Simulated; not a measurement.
**AsSe2: what a guessed cell relaxes into**

Aim: relax a trial structure of AsSe2 and see where it ends.

Program: an electronic-structure code. Level of theory: DFT PBE, scalar-relativistic, plane waves, PAW. These are calculated values, not measurements.

## 1. The structure to begin with

Symmetry: P6/mmm, No. 191, hexagonal system. The conventional cell has a = 4.522 Å, b = 4.522 Å, c = 4.467 Å, α = 90.00°, β = 90.00°, γ = 120.00°. Around As (site symmetry 6/mmm) lie 12 Se at 3.44 Å. Around Se (site symmetry -6m2) lie 3 Se at 2.61 Å.

Structure file:

```
CELL_PARAMETERS angstrom
4.52166 0.00000 0.00000
-2.26083 3.91587 0.00000
0.00000 0.00000 4.46727
ATOMIC_POSITIONS crystal
As 0.00000 0.00000 0.00000
Se 0.33333 0.66667 0.50000
Se 0.66667 0.33333 0.50000
```

Recipe of the guess: species swapped into a database cell of DyGa2 (P6/mmm, No. 191), with As on the Dy sites and Se on the Ga sites. The dimensions are guesses.

## 2. The guess as it stands, on a coarse mesh

File input.yaml:

```yaml
crystal:
  lattice:
    - [4.5216557, 0.0, 0.0]
    - [-2.26082785, 3.9158687, 0.0]
    - [0.0, 0.0, 4.46726982]
  atoms:
    - { symbol: As, position: [0.0, 0.0, 0.0] }
    - { symbol: Se, position: [0.33333333, 0.66666667, 0.5] }
    - { symbol: Se, position: [0.66666667, 0.33333333, 0.5] }
basis:
  ecutwfc: 420
kpoints:
  mp_grid: { grid: [6, 6, 4] }
hamiltonian:
  xc: pbe
scf:
  occupations: { method: gaussian, width: 0.1 }
  lower_state_search: "off"
output:
  forces: true
  stress: true
  eigenvalues: true
```

Started as:

```sh
> dft run input.yaml --threads 1 --pin off --max-ram 2560MiB --backend cpu --events-out ev --progress --plain --runs-dir out
```

Log (excerpt; [...] marks lines left out):

```text
Warning: RAYON_NUM_THREADS=1 ignored (pool sized by the plan → 1); use --threads N
[...]
Pseudopotentials: kind: paw
Pseudopotential: As, paw, valence charge 15, recommended cutoff 420 eV (normal), As.paw
Pseudopotential: Se, paw, valence charge 16, recommended cutoff 420 eV (normal), Se.paw
Functional definition: PBE
[...]
Crystal: 3 atoms, lattice volume = 79.098 Å³
Basis set: ecut = 420 eV, 1533 PW (Γ), exchange–correlation on 64×64×60 points (8 copies of the dense FFT grid, shifted against one another)
Bands: 29, of which v1, the nominal top of the filled ones, is band 24 counted from 1 (23 counted from 0)
Symmetry: 24 space group operations
Space group: P6/mmm (ITA 191), of the structure as read, at distance tolerance 4.3e-5 Å
k-points: 21 of 144
[...]
SCF iter   1: F=—  HF=-15791.568148 eV  |F-HF|=—  |Δ(HF+E_count)|=         —  Δρ=4.12e-3  dr2=3.49e-2  ethr=1.77e-3  ⟨swp⟩=5.6  Hψ=2450  notcnv=0
[...]
SCF iter   6: F=-15791.563633 eV  HF=-15791.563633 eV  |F-HF|=7.04e-9  |Δ(HF+E_count)|=   1.47e-8  Δρ=5.37e-6  dr2=2.55e-8  ethr=2.13e-10  ⟨swp⟩=6.4  Hψ=2460  notcnv=0
[...]
SCF converged after 6 iterations
Free energy (F): -15791.563633 eV
[...]
E sigma→0 (E₀):  -15791.554098 eV
Entropy (-TS):   -0.019070 eV (-6.357 meV/atom)
Fermi energy:    7.554672 eV
[...]
--- Forces (eV/Å), atoms counted from 1 ---
  atom   1  As     0.00000000     0.00000000     0.00000000
  atom   2  Se    -0.00000000     0.00000000     0.00000000
  atom   3  Se     0.00000000    -0.00000000     0.00000000
[...]
--- Stress (GPa, compression-positive) ---
        0.300646       0.000000       0.000000
        0.000000       0.300646       0.000000
        0.000000       0.000000     -10.448713
  P = ⅓ Tr σ = -3.2825 GPa (-32.825 kbar)
--- Band table (eV; the first three rows and the last of 21) ---
[...]
```

Wall time 2.1 s (1 thread of Arm Neoverse V2, shared host); peak memory 0.34 GiB.

Read-out: pressure -3.3 GPa, largest force 0.00 eV/Å, gap on this mesh none (metal). The coarse relaxation is skipped.

## 3. Full relaxation

Edit input.yaml of step 2 so:

```diff
@@ -12,3 +12,3 @@
 kpoints:
-  mp_grid: { grid: [6, 6, 4] }
+  mp_grid: { grid: [12, 12, 10] }
 hamiltonian:
@@ -17,3 +17,2 @@
   occupations: { method: gaussian, width: 0.1 }
-  lower_state_search: "off"
 output:
@@ -22 +21,6 @@
   eigenvalues: true
+relax:
+  adjacent_minimum: "off"
+  f_tol: 0.01
+  max_steps: 80
+  cell: { stress_tol: 0.05 }
```

Started as:

```sh
> dft run input.yaml --threads 1 --pin off --max-ram 2560MiB --backend cpu --events-out ev --progress --plain --runs-dir out
```

Log:

```text
Warning: RAYON_NUM_THREADS=1 ignored (pool sized by the plan → 1); use --threads N
Engine: dft, aarch64-unknown-linux-gnu
Pseudopotentials: kind: paw
Pseudopotential: As, paw, valence charge 15, recommended cutoff 420 eV (normal), As.paw
Pseudopotential: Se, paw, valence charge 16, recommended cutoff 420 eV (normal), Se.paw
Functional definition: PBE
  parameter kappa = 0.804
  parameter beta = 0.06672455060314922
  exchange = pbe_x(kappa = kappa, mu = beta*pi^2/3)
  correlation = pbe_c(beta = beta)
Crystal: 3 atoms, lattice volume = 79.098 Å³
Basis set: ecut = 420 eV, 1533 PW (Γ), exchange–correlation on 64×64×60 points (8 copies of the dense FFT grid, shifted against one another)
Bands: 29, of which v1, the nominal top of the filled ones, is band 24 counted from 1 (23 counted from 0)
Symmetry: 24 space group operations
Space group: P6/mmm (ITA 191), of the structure as read, at distance tolerance 4.3e-5 Å
k-points: 114 of 1440
Non-local potential: As, projectors of the file, l = 0: 2, l = 1: 2, l = 2: 3, l = 3: 1
Non-local potential: Se, projectors of the file, l = 0: 2, l = 1: 2, l = 2: 3, l = 3: 1
PAW form: soft (Blöchl's): semilocal exchange-correlation on the pseudo side does not see the compensation charge
PAW one-centre angular grid: As, 590 points (default); XC on 64 Gauss nodes
PAW one-centre angular grid: Se, 590 points (default); XC on 64 Gauss nodes
Initial density: superposition of atomic densities (neutral atoms: chi_scale 0, normalization atom), corrected by the library's trained network
Initial wavefunctions: pseudopotential atomic-orbital guess
Functional: x = pbe(κ = 0.804, μ = 0.2195149727645171), c = pbe(β = 0.06672455060314922)
SCF iter   1: F=—  HF=-15791.512903 eV  |F-HF|=—  |Δ(HF+E_count)|=         —  Δρ=3.55e-3  dr2=2.73e-2  ethr=1.77e-3  ⟨swp⟩=5.6  Hψ=13269  notcnv=0
preconditioner: auto → LDOS  [metal: Δε(μ)=0.020 eV  Ē_g=9.463 eV  σ=0.100 eV  W_gap=0.11  n_scr=20 (ndim 8)  ℏωp=17.2 eV  f_vac=0.026  D(μ)=3.69/eV (n_scr^D=28)  β→1.0]
SCF iter   2: F=—  HF=-15791.509244 eV  |F-HF|=—  |Δ(HF+E_count)|=   3.66e-3  Δρ=1.21e-3  dr2=1.05e-3  ethr=5.81e-5  ⟨swp⟩=1.3  Hψ=4310  notcnv=0  defer=2
SCF iter   3: F=—  HF=-15791.509153 eV  |F-HF|=—  |Δ(HF+E_count)|=   9.14e-5  Δρ=2.74e-4  dr2=1.59e-4  ethr=2.23e-6  ⟨swp⟩=2.0  Hψ=4217  notcnv=0  defer=2
SCF iter   4: F=—  HF=-15791.509134 eV  |F-HF|=—  |Δ(HF+E_count)|=   1.89e-5  Δρ=6.64e-5  dr2=6.54e-6  ethr=3.39e-7  ⟨swp⟩=2.5  Hψ=5696  notcnv=0  defer=2
SCF iter   5: F=—  HF=-15791.509113 eV  |F-HF|=—  |Δ(HF+E_count)|=   2.08e-5  Δρ=2.20e-5  dr2=7.59e-7  ethr=1.39e-8  ⟨swp⟩=2.1  Hψ=5603  notcnv=0  defer=2
SCF iter   6: F=-15791.509113 eV  HF=-15791.509113 eV  |F-HF|=1.36e-8  |Δ(HF+E_count)|=   1.60e-7  Δρ=5.68e-6  dr2=4.68e-8  ethr=2.13e-10  ⟨swp⟩=6.6  Hψ=14534  notcnv=0
SCF 1 converged in 6 iterations: F = -15791.509113 eV  dr2 = 4.68e-8
relax step   1: F+E_penalty+E_count = -15791.50911293 eV  Δ(F+E_penalty+E_count) = +0.000e0 eV  max|allowed force component| = 1.480e-16 eV/Å  Δτ_max = 0.0000 Å  P = -3.260 GPa  Ω = 79.098 Å³  (6 SCF iters, dr2 threshold 1.00e-7 eV, accepted)
Crystal: 3 atoms, lattice volume = 75.798 Å³
Basis set: ecut = 420 eV, 1497 PW (Γ), exchange–correlation on 64×64×60 points (8 copies of the dense FFT grid, shifted against one another)
Initial density: handed on by an earlier stage of this run
Initial wavefunctions: those handed on with the density
iter 1 solved again at ethr=1.17e-5 eV; its pass at ethr=3.10e-3 eV (dr2=5.50e-3 eV) is discarded
SCF iter   1: F=—  HF=-15791.750214 eV  |F-HF|=—  |Δ(HF+E_count)|=         —  Δρ=1.76e-3  dr2=5.43e-3  ethr=1.17e-5  ⟨swp⟩=2.0  Hψ=20067  notcnv=0
preconditioner: auto → Kerker (q_TF=auto, 2.519 Å⁻¹)  [metal: Δε(μ)=0.005 eV  Ē_g=9.585 eV  σ=0.100 eV  W_gap=0.03  n_scr=20 (ndim 8)  ℏωp=17.6 eV  f_vac=0.005  D(μ)=3.17/eV (n_scr^D=20)]
SCF iter   2: F=—  HF=-15791.749758 eV  |F-HF|=—  |Δ(HF+E_count)|=   4.56e-4  Δρ=1.01e-3  dr2=1.84e-3  ethr=1.15e-5  ⟨swp⟩=1.0  Hψ=3306  notcnv=0
SCF iter   3: F=—  HF=-15791.749554 eV  |F-HF|=—  |Δ(HF+E_count)|=   2.04e-4  Δρ=1.74e-4  dr2=3.38e-5  ethr=3.92e-6  ⟨swp⟩=1.3  Hψ=3396  notcnv=0
SCF iter   4: F=—  HF=-15791.749549 eV  |F-HF|=—  |Δ(HF+E_count)|=   5.26e-6  Δρ=1.11e-4  dr2=8.09e-6  ethr=7.19e-8  ⟨swp⟩=2.0  Hψ=6010  notcnv=0
SCF iter   5: F=—  HF=-15791.749551 eV  |F-HF|=—  |Δ(HF+E_count)|=   2.16e-6  Δρ=2.64e-5  dr2=8.20e-7  ethr=1.72e-8  ⟨swp⟩=2.0  Hψ=5971  notcnv=0
SCF iter   6: F=-15791.749552 eV  HF=-15791.749552 eV  |F-HF|=5.72e-8  |Δ(HF+E_count)|=   2.49e-7  Δρ=8.26e-6  dr2=7.21e-8  ethr=6.38e-10  ⟨swp⟩=6.1  Hψ=14905  notcnv=0
SCF 2 converged in 6 iterations: F = -15791.749552 eV  dr2 = 7.21e-8
relax step   2: F+E_penalty+E_count = -15791.74955156 eV  Δ(F+E_penalty+E_count) = -2.404e-1 eV  max|allowed force component| = 1.850e-17 eV/Å  Δτ_max = 0.0000 Å  P = -3.008 GPa  Ω = 75.798 Å³  energy of the carried Pulay correction = +2.465e-4 eV  (6 SCF iters, dr2 threshold 3.00e-7 eV, accepted)
Crystal: 3 atoms, lattice volume = 72.287 Å³
Basis set: ecut = 420 eV, 1435 PW (Γ), exchange–correlation on 64×64×60 points (8 copies of the dense FFT grid, shifted against one another)
iter 1 solved again at ethr=9.38e-6 eV; its pass at ethr=3.10e-3 eV (dr2=4.41e-3 eV) is discarded
SCF iter   1: F=—  HF=-15791.972916 eV  |F-HF|=—  |Δ(HF+E_count)|=         —  Δρ=1.71e-3  dr2=4.35e-3  ethr=9.38e-6  ⟨swp⟩=2.3  Hψ=20453  notcnv=0
preconditioner: auto → Kerker (q_TF=auto, 2.539 Å⁻¹)  [metal: Δε(μ)=0.004 eV  Ē_g=9.726 eV  σ=0.100 eV  W_gap=0.02  n_scr=20 (ndim 8)  ℏωp=18.0 eV  f_vac=0.001  D(μ)=2.98/eV (n_scr^D=20)]
SCF iter   2: F=—  HF=-15791.972537 eV  |F-HF|=—  |Δ(HF+E_count)|=   3.79e-4  Δρ=9.69e-4  dr2=1.46e-3  ethr=9.25e-6  ⟨swp⟩=1.0  Hψ=3306  notcnv=0
SCF iter   3: F=—  HF=-15791.972385 eV  |F-HF|=—  |Δ(HF+E_count)|=   1.52e-4  Δρ=1.83e-4  dr2=2.89e-5  ethr=3.11e-6  ⟨swp⟩=2.2  Hψ=5523  notcnv=0
SCF iter   4: F=—  HF=-15791.972388 eV  |F-HF|=—  |Δ(HF+E_count)|=   2.51e-6  Δρ=1.13e-4  dr2=7.42e-6  ethr=6.14e-8  ⟨swp⟩=2.0  Hψ=6001  notcnv=0
SCF iter   5: F=—  HF=-15791.972390 eV  |F-HF|=—  |Δ(HF+E_count)|=   2.59e-6  Δρ=2.50e-5  dr2=7.66e-7  ethr=1.58e-8  ⟨swp⟩=2.0  Hψ=4034  notcnv=0
SCF iter   6: F=-15791.972390 eV  HF=-15791.972391 eV  |F-HF|=9.50e-8  |Δ(HF+E_count)|=   2.16e-7  Δρ=8.60e-6  dr2=1.30e-7  ethr=6.38e-10  ⟨swp⟩=6.4  Hψ=15248  notcnv=0
SCF 3 converged in 6 iterations: F = -15791.972390 eV  dr2 = 1.30e-7
relax step   3: F+E_penalty+E_count = -15791.97239049 eV  Δ(F+E_penalty+E_count) = -2.228e-1 eV  max|allowed force component| = 7.093e-17 eV/Å  Δτ_max = 0.0000 Å  P = -2.317 GPa  Ω = 72.287 Å³  energy of the carried Pulay correction = +5.233e-4 eV  (6 SCF iters, dr2 threshold 3.00e-7 eV, accepted)
[... 11 lines left out ...]
relax step   4: F+E_penalty+E_count = -15792.17001272 eV  Δ(F+E_penalty+E_count) = -1.976e-1 eV  max|allowed force component| = 4.240e-18 eV/Å  Δτ_max = 0.0000 Å  P = -3.736 GPa  Ω = 71.520 Å³  energy of the carried Pulay correction = +5.691e-4 eV  (6 SCF iters, dr2 threshold 3.00e-7 eV, accepted)
[... 13 lines left out ...]
relax step   5: F+E_penalty+E_count = -15792.33522680 eV  Δ(F+E_penalty+E_count) = -1.652e-1 eV  max|allowed force component| = 1.995e-17 eV/Å  Δτ_max = 0.0000 Å  P = -1.535 GPa  Ω = 66.645 Å³  energy of the carried Pulay correction = +9.902e-4 eV  (8 SCF iters, dr2 threshold 3.00e-7 eV, accepted)
[... 12 lines left out ...]
relax step   6: F+E_penalty+E_count = -15792.41914914 eV  Δ(F+E_penalty+E_count) = -8.392e-2 eV  max|allowed force component| = 2.313e-18 eV/Å  Δτ_max = 0.0000 Å  P = +0.045 GPa  Ω = 63.272 Å³  energy of the carried Pulay correction = +1.293e-3 eV  (7 SCF iters, dr2 threshold 3.00e-7 eV, accepted)
[... 11 lines left out ...]
relax step   7: F+E_penalty+E_count = -15792.43499835 eV  Δ(F+E_penalty+E_count) = -1.585e-2 eV  max|allowed force component| = 1.118e-17 eV/Å  Δτ_max = 0.0000 Å  P = +0.324 GPa  Ω = 62.091 Å³  energy of the carried Pulay correction = +1.397e-3 eV  (6 SCF iters, dr2 threshold 3.00e-7 eV, accepted)
[... 12 lines left out ...]
relax step   8: F+E_penalty+E_count = -15792.43635930 eV  Δ(F+E_penalty+E_count) = -1.361e-3 eV  max|allowed force component| = 2.390e-17 eV/Å  Δτ_max = 0.0000 Å  P = -0.120 GPa  Ω = 62.657 Å³  energy of the carried Pulay correction = +1.344e-3 eV  (6 SCF iters, dr2 threshold 3.00e-7 eV, accepted)
[... 12 lines left out ...]
relax step   9: F+E_penalty+E_count = -15792.43641148 eV  Δ(F+E_penalty+E_count) = -5.218e-5 eV  max|allowed force component| = 2.506e-17 eV/Å  Δτ_max = 0.0000 Å  P = +0.013 GPa  Ω = 62.534 Å³  energy of the carried Pulay correction = +1.356e-3 eV  (6 SCF iters, dr2 threshold 4.28e-8 eV, accepted)
Basis set: ecut = 420 eV, 1265 PW (Γ), exchange–correlation on 64×64×48 points (8 copies of the dense FFT grid, shifted against one another)
Initial wavefunctions: pseudopotential atomic-orbital guess (no wavefunctions were taken with the density)
iter 1 solved again at ethr=6.72e-8 eV; its pass at ethr=3.10e-3 eV (dr2=3.16e-5 eV) is discarded
SCF iter   1: F=—  HF=-15792.434614 eV  |F-HF|=—  |Δ(HF+E_count)|=         —  Δρ=6.76e-4  dr2=6.65e-6  ethr=6.72e-8  ⟨swp⟩=2.8  Hψ=20761  notcnv=0
preconditioner: auto → Kerker (q_TF=auto, 2.601 Å⁻¹)  [metal: Δε(μ)=0.027 eV  Ē_g=10.098 eV  σ=0.100 eV  W_gap=0.15  n_scr=20 (ndim 8)  ℏωp=19.4 eV  f_vac=0.000  D(μ)=2.08/eV (n_scr^D=8)]
SCF iter   2: F=—  HF=-15792.435511 eV  |F-HF|=—  |Δ(HF+E_count)|=   8.97e-4  Δρ=3.44e-4  dr2=1.82e-6  ethr=1.42e-8  ⟨swp⟩=2.7  Hψ=5952  notcnv=0
SCF iter   3: F=—  HF=-15792.435813 eV  |F-HF|=—  |Δ(HF+E_count)|=   3.02e-4  Δρ=4.02e-5  dr2=3.07e-8  ethr=3.87e-9  ⟨swp⟩=1.3  Hψ=3442  notcnv=0
SCF iter   4: F=—  HF=-15792.435817 eV  |F-HF|=—  |Δ(HF+E_count)|=   4.06e-6  Δρ=3.40e-6  dr2=3.29e-9  ethr=6.53e-11  ⟨swp⟩=2.0  Hψ=5993  notcnv=0
SCF iter   5: F=—  HF=-15792.435817 eV  |F-HF|=—  |Δ(HF+E_count)|=   9.76e-9  Δρ=5.88e-7  dr2=3.44e-10  ethr=7.00e-12  ⟨swp⟩=2.2  Hψ=5448  notcnv=0
SCF iter   6: F=—  HF=-15792.435817 eV  |F-HF|=—  |Δ(HF+E_count)|=  1.84e-10  Δρ=2.88e-7  dr2=6.28e-11  ethr=1.00e-12  ⟨swp⟩=2.0  Hψ=5777  notcnv=0
SCF iter   7: F=-15792.435817 eV  HF=-15792.435817 eV  |F-HF|=3.64e-12  |Δ(HF+E_count)|=  1.27e-11  Δρ=1.35e-7  dr2=1.65e-11  ethr=1.00e-12  ⟨swp⟩=5.0  Hψ=13565  notcnv=0
SCF 10 converged in 7 iterations: F = -15792.435817 eV  dr2 = 1.65e-11
relax step  10: F+E_penalty+E_count = -15792.43581714 eV  Δ(F+E_penalty+E_count) = +5.943e-4 eV  max|allowed force component| = 2.698e-17 eV/Å  Δτ_max = 0.0000 Å  P = +0.010 GPa  Ω = 62.534 Å³  stress off target by 1.37e-2 GPa  SCF on the basis re-selected at this cell (its energy is not comparable with the rows above)  (7 SCF iters)
basis re-selected at this cell: Δ(F+E_penalty+E_count) = +5.943e-4 eV, ΔP = -0.003 GPa vs the last step (what re-selecting the basis moved, of the pressure what is left beyond the Pulay correction that the steps carried, after the strain that the cell walked since its last selection, with what the two solves' SCF thresholds leave and, on support functions, any second-order correction that the steps lacked; it is no measure of the basis error at this ecutwfc). The dense FFT grid was sized anew with the basis: this SCF ran on 32×32×24 points, the steps before it on 32×32×30, so part of this shift can come from that change (see relax.cell in the input reference). This SCF's stress stands 1.37e-2 GPa from its target on what of the cell is left free (relax.cell.stress_tol is 5.00e-2 GPa) and its largest allowed force component is 2.70e-17 eV/Å (relax.f_tol is 1.00e-2 eV/Å): within both
SCF converged after 7 iterations
Free energy (F): -15792.435817 eV
Harris-Foulkes:  -15792.435817 eV  (|F-HF|=3.64e-12)
Internal energy: -15792.425399 eV  (E = F + TS)
E sigma→0 (E₀):  -15792.430608 eV
Entropy (-TS):   -0.010418 eV (-3.473 meV/atom)
Fermi energy:    10.899981 eV
--- Per-component energies (eV) ---
  E_band       = -927.517989
  E_kinetic    = 334.216851
  E_local      = -5780.268808  (includes V_loc(G=0)·N_el)
  E_nonlocal   = -1859.174316
  E_hartree    = 2991.387240
  E_xc         = -285.698445
  E_vxc        = -272.999596  (∫ρ·V_xc dr)
  E_paw        = -5658.338306  (= ΣΔE_a)
  E_vpaw       = 667.934485  (= ΣTr[D̂ρ^β])
  E_aug_tail   = -0.001149  (compensation charges beyond the density's cutoff)
  E_ewald      = -5534.548465
  E_smearing   = -0.010418  (= −TS)
  E_closure    = 0.000000  (closes the sum)
  Σ components = -15792.435817   (vs F -15792.435817, Δ=0.00e0)
--- Forces (eV/Å), atoms counted from 1 ---
  atom   1  As    -0.00000000    -0.00000000     0.00000000
  atom   2  Se     0.00000000    -0.00000000     0.00000000
  atom   3  Se    -0.00000000     0.00000000     0.00000000
  max |Σ_I F_I| component: 2.31e-18 eV/Å
--- Stress (GPa, compression-positive) ---
        0.013687      -0.000000       0.000000
       -0.000000       0.013687       0.000000
        0.000000       0.000000       0.001740
  P = ⅓ Tr σ = 0.0097 GPa (0.097 kbar)
--- Band table (eV; the first three rows and the last of 114) ---
  k-point 0: bands = ["-37.6449", "-37.6449", "-37.6312", "-37.6312", "-37.5497", "-37.5497", "-37.5427", "-37.5427", "-37.5270", "-37.5115", "-25.3666", "-25.3642", "-25.3642", "-25.3595", "-25.3595", "-5.0097", "-0.4069", "1.1557", "5.8096", "5.8096", "7.2077", "7.2077", "9.2120", "12.7989", "14.3722", "15.0071", "15.0071", "15.5004", "21.9384"]
  k-point 1: bands = ["-37.6449", "-37.6449", "-37.6312", "-37.6312", "-37.5498", "-37.5498", "-37.5428", "-37.5428", "-37.5266", "-37.5111", "-25.3654", "-25.3642", "-25.3642", "-25.3599", "-25.3599", "-4.9171", "-0.3392", "1.1553", "5.8831", "5.8831", "7.3364", "7.3364", "8.5952", "12.2855", "13.6081", "14.7224", "14.7224", "16.5520", "20.3590"]
  k-point 2: bands = ["-37.6449", "-37.6449", "-37.6311", "-37.6311", "-37.5501", "-37.5501", "-37.5431", "-37.5431", "-37.5256", "-37.5101", "-25.3641", "-25.3641", "-25.3621", "-25.3608", "-25.3608", "-4.6533", "-0.1522", "1.1058", "6.0866", "6.0866", "7.5205", "7.7199", "7.7199", "11.1573", "12.0681", "13.9150", "13.9150", "18.4033", "18.4033"]
  k-point 113: bands = ["-37.6526", "-37.6385", "-37.6385", "-37.6232", "-37.5516", "-37.5473", "-37.5473", "-37.5430", "-37.5144", "-37.5144", "-25.3638", "-25.3638", "-25.3633", "-25.3633", "-25.3533", "-2.0759", "-2.0759", "1.0942", "4.2842", "5.7450", "5.7450", "9.5471", "9.5471", "10.0339", "12.0718", "12.0718", "14.0250", "16.8439", "21.0373"]
--- Relaxed structure (9 steps of the walk, 9 accepted, 1 SCFs on fresh bases) ---
  F+E_penalty+E_count = -15792.43581714 eV   max|allowed force component| = 2.698e-17 eV/Å   (the final SCF, on the basis selected at the relaxed cell)
  cell:  # Å, volume = 62.5344 Å³
    - [4.70732359656683, 0.0, 0.0]
    - [-2.353661798283415, 4.076661818460805, 0.0]
    - [0.0, 0.0, 3.2586715261502643]
  atoms:
    - { symbol: As, position: [-3.450898655246478e-35, 8.094652659765412e-35, 0.0] }
    - { symbol: Se, position: [0.3333333333333333, 0.6666666666666666, 0.5] }
    - { symbol: Se, position: [0.6666666666666666, 0.3333333333333333, 0.5] }
```

It took 2 min on 1 thread of Arm Neoverse V2, shared host; peak memory 0.49 GiB.

Relaxation path:

| step | energy from step 1 (eV/cell) | largest force component (eV/Å) | pressure (GPa) | volume (Å³) |
| --- | --- | --- | --- | --- |
| 1 | 0.0000 | 0.0000 | -3.26 | 79.10 |
| 2 | -0.2404 | 0.0000 | -3.01 | 75.80 |
| 3 | -0.4633 | 0.0000 | -2.32 | 72.29 |
| 4 | -0.6609 | 0.0000 | -3.74 | 71.52 |
| 5 | -0.8261 | 0.0000 | -1.54 | 66.65 |
| 6 | -0.9100 | 0.0000 | 0.05 | 63.27 |
| 7 | -0.9259 | 0.0000 | 0.32 | 62.09 |
| 8 | -0.9272 | 0.0000 | -0.12 | 62.66 |
| 9 | -0.9273 | 0.0000 | 0.01 | 62.53 |
| 10 | -0.9267 | 0.0000 | 0.01 | 62.53 |

Step 1 is the start. Step 10 repeats the geometry before it on a plane-wave basis chosen anew for that cell, so its energy need not be comparable with the rows above.

|  | before | after | change |
| --- | --- | --- | --- |
| a (Å) | 4.522 | 4.707 | +4.1 % |
| b (Å) | 4.522 | 4.707 | +4.1 % |
| c (Å) | 4.467 | 3.259 | -27.1 % |
| volume (Å³/atom) | 26.37 | 20.84 | -20.9 % |
| shortest distance (Å) | 2.611 | 2.718 | +4.1 % |
| space group (0.01 Å) | P6/mmm | P6/mmm | same |

The run keeps the 24 symmetry operations of the start, so it could not have lowered the symmetry.

[end of part 1 of 2]
